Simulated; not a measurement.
# C2H6SSi: molecular dynamics

Aim: follow the molecule's vibrations and see whether its bonds hold. The start is relaxed first. Runs: 40 steps of 3 fs under a Langevin thermostat at 300 K; 150 steps of 0.5 fs under a Nosé-Hoover thermostat at 500 K. SMILES of the start: CC[Si]S.

All numbers below are computed with an electronic-structure code (RKS revPBE/6-31G).

## Step 1: The starting structure

Bond lengths: C1–C2 1.515 Å, C2–Si3 1.844 Å, Si3–S4 2.078 Å, C1–H5 1.158 Å, C1–H6 1.074 Å, C1–H7 1.088 Å, C2–H8 1.063 Å, C2–H9 1.053 Å, S4–H10 1.352 Å. Angles: C1–C2–Si3 113.6°, C1–C2–H8 108.1°, C1–C2–H9 109.4°, Si3–C2–H8 109.0°, Si3–C2–H9 109.4°, H8–C2–H9 107.2°, C2–C1–H5 106.9°, C2–C1–H6 114.6°, C2–C1–H7 114.5°, H5–C1–H6 103.4°, H5–C1–H7 106.3°, H6–C1–H7 110.1°, C2–Si3–S4 111.4°, Si3–S4–H10 98.3°.

As a file:

```xyz
10

C     0.5823    1.4145    0.0549
C    -0.2333    0.1381    0.0483
Si    0.7701   -1.3794    0.3476
S    -0.4130   -3.0872    0.3187
H    -0.1504    2.2841   -0.1647
H     1.3027    1.4889   -0.7385
H     1.0516    1.6442    1.0093
H    -0.9764    0.2159    0.8051
H    -0.7353    0.0484   -0.8731
H    -1.1152   -2.8186   -0.8046
```

## Step 2: Preparing the start

The input, input.yaml:

```yaml
crystal:
  periodic: [false, false, false]
  atoms:
    - { symbol: C, position_ang: [0.5823, 1.4145, 0.0549] }
    - { symbol: C, position_ang: [-0.2333, 0.1381, 0.0483] }
    - { symbol: Si, position_ang: [0.7701, -1.3794, 0.3476] }
    - { symbol: S, position_ang: [-0.413, -3.0872, 0.3187] }
    - { symbol: H, position_ang: [-0.1504, 2.2841, -0.1647] }
    - { symbol: H, position_ang: [1.3027, 1.4889, -0.7385] }
    - { symbol: H, position_ang: [1.0516, 1.6442, 1.0093] }
    - { symbol: H, position_ang: [-0.9764, 0.2159, 0.8051] }
    - { symbol: H, position_ang: [-0.7353, 0.0484, -0.8731] }
    - { symbol: H, position_ang: [-1.1152, -2.8186, -0.8046] }
basis:
  gaussian: { orbitals: "6-31G" }
hamiltonian:
  xc: revpbe
relax:
  f_tol: 0.02
  max_steps: 40
scf:
  lower_state_search: "off"
```

The run is started by

```bash
$ dft run input.yaml --threads 1 --pin off --max-ram 2048MiB --backend cpu --events-out ev --progress --plain --runs-dir out
```

What it wrote, shortened:

```text
Warning: RAYON_NUM_THREADS=1 ignored (pool sized by the plan → 1); use --threads N
[...]
Functional definition: revPBE
[...]
777 factors; integrals over basis functions are off by at most 1.6e-4 eV
[...]
mean field -20876.69456085 eV, -767.2043743794 hartree, gradient 9.6e-6 eV, S^2 0.000000; 0 other end points of the search recorded, 0 dependent functions left out
[...]
reference -20876.69459830 eV, -767.2043757558 hartree; 24, 24 occupied and 32, 32 virtual orbitals, 777 factors
relax step   1: F+E_penalty+E_count = -20876.69456085 eV  Δ(F+E_penalty+E_count) = +0.000e0 eV  max|allowed force component| = 4.334e0 eV/Å  Δτ_max = 0.0000 Å  (14 SCF iters, accepted)
[...]
relax step   3: F+E_penalty+E_count = -20877.78938176 eV  Δ(F+E_penalty+E_count) = -1.896e-1 eV  max|allowed force component| = 6.671e-1 eV/Å  Δτ_max = 0.1948 Å  (20 SCF iters, accepted)
[...]
relax step   5: F+E_penalty+E_count = -20877.84224509 eV  Δ(F+E_penalty+E_count) = -1.471e-2 eV  max|allowed force component| = 3.366e-1 eV/Å  Δτ_max = 0.2000 Å  (19 SCF iters, accepted)
[...]
relax step   7: F+E_penalty+E_count = -20877.86254149 eV  Δ(F+E_penalty+E_count) = -2.218e-3 eV  max|allowed force component| = 3.080e-2 eV/Å  Δτ_max = 0.0411 Å  (19 SCF iters, accepted)
[...]
relax step   8: F+E_penalty+E_count = -20877.86297555 eV  Δ(F+E_penalty+E_count) = -4.341e-4 eV  max|allowed force component| = 4.504e-3 eV/Å  Δτ_max = 0.0251 Å  (20 SCF iters, accepted)
[...]
relax step   9: F+E_penalty+E_count = -20877.86309774 eV  Δ(F+E_penalty+E_count) = -1.222e-4 eV  max|allowed force component| = 1.276e-2 eV/Å  Δτ_max = 0.0244 Å  (18 SCF iters, accepted)
Total energy: -20877.86313529 eV, -767.2473186979 hartree
Atom 0 at     0.521379     1.481248     0.056194 Å, force     0.008685     0.007717     0.002880 eV/Å
Atom 1 at    -0.159909     0.092683    -0.027880 Å, force     0.003755    -0.007958     0.002371 eV/Å
Atom 2 at     1.072189    -1.398499     0.444849 Å, force    -0.007657     0.012343    -0.005325 eV/Å
Atom 3 at    -0.332948    -3.158694     0.056586 Å, force    -0.006748    -0.005178    -0.000709 eV/Å
Atom 4 at    -0.187748     2.290459    -0.199460 Å, force     0.006426    -0.007637     0.003075 eV/Å
Atom 5 at     1.375763     1.556264    -0.641277 Å, force    -0.011436     0.001514     0.008259 eV/Å
Atom 6 at     0.904417     1.684563     1.073117 Å, force    -0.005571    -0.002062    -0.012756 eV/Å
Atom 7 at    -1.031106     0.042237     0.659354 Å, force     0.002407     0.001985     0.000748 eV/Å
Atom 8 at    -0.561177    -0.087203    -1.046854 Å, force     0.005579    -0.000221    -0.001214 eV/Å
Atom 9 at    -1.517761    -2.554159    -0.371628 Å, force     0.004560    -0.000502     0.002670 eV/Å
Dipole moment:    -0.246670     0.558877    -0.107676 e Å
Checks for a lower state left out: stability, starts, cluster_reference, orbital_swaps, neighbouring_geometries, increment
```

It took 11 s on 1 thread of Intel Xeon 6975P-C (Granite Rapids), shared host; peak memory 0.14 GiB.

The steps of the relaxation:

```csv
step,energy from step 1 (eV),largest force component (eV/Å)
1,0.0000,4.3342
2,-0.9052,1.0343
3,-1.0948,0.6671
4,-1.1330,0.4876
5,-1.1477,0.3366
6,-1.1658,0.0771
7,-1.1680,0.0308
8,-1.1684,0.0045
9,-1.1685,0.0128
```

Step 1 is the start.

After: Bond lengths: C1–C2 1.549 Å, C2–Si3 1.991 Å, Si3–S4 2.285 Å, C1–H5 1.106 Å, C1–H6 1.105 Å, C1–H7 1.106 Å, C2–H8 1.111 Å, C2–H9 1.110 Å, S4–H10 1.397 Å. Angles: C1–C2–Si3 112.7°, C1–C2–H8 110.6°, C1–C2–H9 110.7°, Si3–C2–H8 107.7°, Si3–C2–H9 108.7°, H8–C2–H9 106.1°, C2–C1–H5 111.2°, C2–C1–H6 111.5°, C2–C1–H7 111.5°, H5–C1–H6 107.5°, H5–C1–H7 107.5°, H6–C1–H7 107.5°, C2–Si3–S4 99.0°, Si3–S4–H10 103.9°.

## Step 3: Run 1

40 steps of 3 fs under a Langevin thermostat at 300 K, from the relaxed start.

The input, input.yaml:

```yaml
crystal:
  periodic: [false, false, false]
  atoms:
    - { symbol: C, position_ang: [0.521379, 1.481248, 0.056194] }
    - { symbol: C, position_ang: [-0.159909, 0.092683, -0.02788] }
    - { symbol: Si, position_ang: [1.072189, -1.398499, 0.444849] }
    - { symbol: S, position_ang: [-0.332948, -3.158694, 0.056586] }
    - { symbol: H, position_ang: [-0.187748, 2.290459, -0.19946] }
    - { symbol: H, position_ang: [1.375763, 1.556264, -0.641277] }
    - { symbol: H, position_ang: [0.904417, 1.684563, 1.073117] }
    - { symbol: H, position_ang: [-1.031106, 0.042237, 0.659354] }
    - { symbol: H, position_ang: [-0.561177, -0.087203, -1.046854] }
    - { symbol: H, position_ang: [-1.517761, -2.554159, -0.371628] }
basis:
  gaussian: { orbitals: "6-31G" }
hamiltonian:
  xc: revpbe
md:
  timestep: 3.0
  n_steps: 40
  ensemble: nvt_langevin
  temperature: 300.0
  initial_velocities: maxwell_boltzmann
  seed: 79970
  friction: 0.001
scf:
  lower_state_search: "off"
```

The run is started by

```bash
$ dft run input.yaml --threads 1 --pin off --max-ram 2048MiB --backend cpu --events-out ev --progress --plain --runs-dir out
```

What it wrote, shortened:

```text
Warning: RAYON_NUM_THREADS=1 ignored (pool sized by the plan → 1); use --threads N
[...]
[... 1 set-up line as earlier in the session ...]
[...]
779 factors; integrals over basis functions are off by at most 1.6e-4 eV
[...]
mean field -20877.86310894 eV, -767.2473177298 hartree, gradient 7.6e-6 eV, S^2 0.000000; 0 other end points of the search recorded, 0 dependent functions left out
[...]
reference -20877.86314657 eV, -767.2473191124 hartree; 24, 24 occupied and 32, 32 virtual orbitals, 779 factors
md step     0: t =     0.00 fs  T =   270.0 K  F+E_penalty+E_count = -20877.86310894 eV  E_kin = 0.349002 eV  (15 SCF iters)
[...]
md step    10: t =    30.00 fs  T =   287.6 K  F+E_penalty+E_count = -20876.54825535 eV  E_kin = 0.371766 eV  (26 SCF iters)
[...]
md step    20: t =    60.00 fs  T = 30635.1 K  F+E_penalty+E_count = -20861.01111029 eV  E_kin = 39.598922 eV  (56 SCF iters)
[...]
Atom 1 at     0.772557    -0.735543    -0.434818 Å, force    -0.105299    -0.681113     0.301245 eV/Å
Atom 2 at     1.151233    -1.841200     1.104156 Å, force    -0.170251     0.159598    -0.206132 eV/Å
Atom 3 at    -0.350522    -3.393751     0.075454 Å, force     0.511531     0.789678    -0.993584 eV/Å
Atom 4 at   -33.336054    27.955751    -8.943409 Å, force     0.000007    -0.000004     0.000004 eV/Å
Atom 5 at    67.127021    -0.174875    32.638958 Å, force     0.000000    -0.000002     0.000001 eV/Å
Atom 6 at    -1.275667    18.895676    19.367711 Å, force     0.000014    -0.000016    -0.000015 eV/Å
Atom 7 at   -19.138878    -0.944356    16.521926 Å, force     0.000019    -0.000007    -0.000018 eV/Å
Atom 8 at    -2.077483    -1.484234    -9.000083 Å, force     0.006291     0.050212     0.112143 eV/Å
Atom 9 at    -0.172952    -3.033495    -1.319196 Å, force    -0.255414    -0.262694     0.867792 eV/Å
Dipole moment:    -0.187448    -0.970361    -1.435018 e Å
Checks for a lower state left out: stability, starts, cluster_reference, orbital_swaps, neighbouring_geometries, increment
```

Run time: 70 s. Hardware: 1 thread of Intel Xeon 6975P-C (Granite Rapids), shared host; peak memory 0.12 GiB.

## Step 4: The trajectory

One step in 2; energies are changes from step 0:

```csv
time (fs),T (K),potential energy change (meV/atom)
0.0,270,0.0
6.0,95,35.7
12.0,167,38.0
18.0,210,35.4
24.0,330,74.2
30.0,288,131.5
36.0,240,163.8
42.0,3336,369.7
48.0,14741,750.2
54.0,15829,819.9
60.0,30635,1685.2
66.0,28254,1946.5
72.0,28148,1936.9
78.0,27521,2005.3
84.0,65406,3008.0
90.0,210014,2510.6
96.0,203530,3027.5
102.0,199530,3211.4
108.0,196935,3270.1
114.0,194355,3286.8
120.0,191744,3288.8
```

time (fs), T (K) and a bar:
```
      0.0        270 
      6.0         95 
      9.0        160 
     15.0        177 
     21.0        207 
     27.0        301 
     30.0        288 
     36.0        240 
     42.0       3336 
     48.0      14741 ##
     51.0      14568 ##
     57.0      22906 ###
     63.0      28511 ####
     69.0      28378 ####
     72.0      28148 ####
     78.0      27521 ####
     84.0      65406 #########
     90.0     210014 ##############################
     93.0     206184 #############################
     99.0     201590 #############################
    105.0     198179 ############################
    111.0     195309 ############################
    114.0     194355 ############################
    120.0     191744 ###########################
```

Bonds that form or break, judged by distance (formed within 1.15 times the sum of covalent radii and held on average over 12 fs, broken when stretched by half; pairs already stretched at the start don't count as bonds):

```csv
time (fs),bond,event
45.0,C1–H5,breaks
57.0,C2–H8,breaks
60.0,C1–H7,breaks
60.0,C2–H9,breaks
87.0,C1–H6,breaks
96.0,C1–C2,breaks
```

On run 1: The run blows up, reaching 210459 K, so it describes no real motion.

## Step 5: Run 2

150 steps of 0.5 fs under a Nosé-Hoover thermostat at 500 K, from the relaxed start.

Edit input.yaml of step 3 so:

```diff
@@ -18,9 +18,9 @@
 md:
-  timestep: 3.0
-  n_steps: 40
-  ensemble: nvt_langevin
-  temperature: 300.0
+  timestep: 0.5
+  n_steps: 150
+  ensemble: nvt_nose_hoover
+  temperature: 500.0
   initial_velocities: maxwell_boltzmann
-  seed: 79970
-  friction: 0.001
+  seed: 456907
+  nose_hoover: { tau: 100.0, chain_length: 1 }
 scf:
```

The run is started by

```bash
$ dft run input.yaml --threads 1 --pin off --max-ram 2048MiB --backend cpu --events-out ev --progress --plain --runs-dir out
```

What it wrote, shortened:

```text
Warning: RAYON_NUM_THREADS=1 ignored (pool sized by the plan → 1); use --threads N
[...]
[... 1 set-up line as earlier in the session ...]
[...]
779 factors; integrals over basis functions are off by at most 1.6e-4 eV
[...]
mean field -20877.86310894 eV, -767.2473177298 hartree, gradient 7.6e-6 eV, S^2 0.000000; 0 other end points of the search recorded, 0 dependent functions left out
[...]
reference -20877.86314657 eV, -767.2473191124 hartree; 24, 24 occupied and 32, 32 virtual orbitals, 779 factors
md step     0: t =     0.00 fs  T =   500.0 K  F+E_penalty+E_count = -20877.86310894 eV  E_kin = 0.517040 eV  conserved = -20877.34606895 eV  (15 SCF iters)
[...]
md step    18: t =     9.00 fs  T =   233.2 K  F+E_penalty+E_count = -20877.58275029 eV  E_kin = 0.241131 eV  conserved = -20877.34232317 eV  (19 SCF iters)
[...]
md step    36: t =    18.00 fs  T =   253.9 K  F+E_penalty+E_count = -20877.60358638 eV  E_kin = 0.262535 eV  conserved = -20877.34460732 eV  (20 SCF iters)
[...]
md step    54: t =    27.00 fs  T =   299.2 K  F+E_penalty+E_count = -20877.64499988 eV  E_kin = 0.309389 eV  conserved = -20877.34409595 eV  (20 SCF iters)
[...]
md step    72: t =    36.00 fs  T =   219.7 K  F+E_penalty+E_count = -20877.55475796 eV  E_kin = 0.227211 eV  conserved = -20877.34279238 eV  (21 SCF iters)
md step    73: t =    36.50 fs  T =   209.1 K  F+E_penalty+E_count = -20877.54349447 eV  E_kin = 0.216233 eV  conserved = -20877.34284125 eV  (21 SCF iters)
md step    74: t =    37.00 fs  T =   212.8 K  F+E_penalty+E_count = -20877.54724647 eV  E_kin = 0.220091 eV  conserved = -20877.34307117 eV  (21 SCF iters)
```

(Continued in part 2 of 2.)
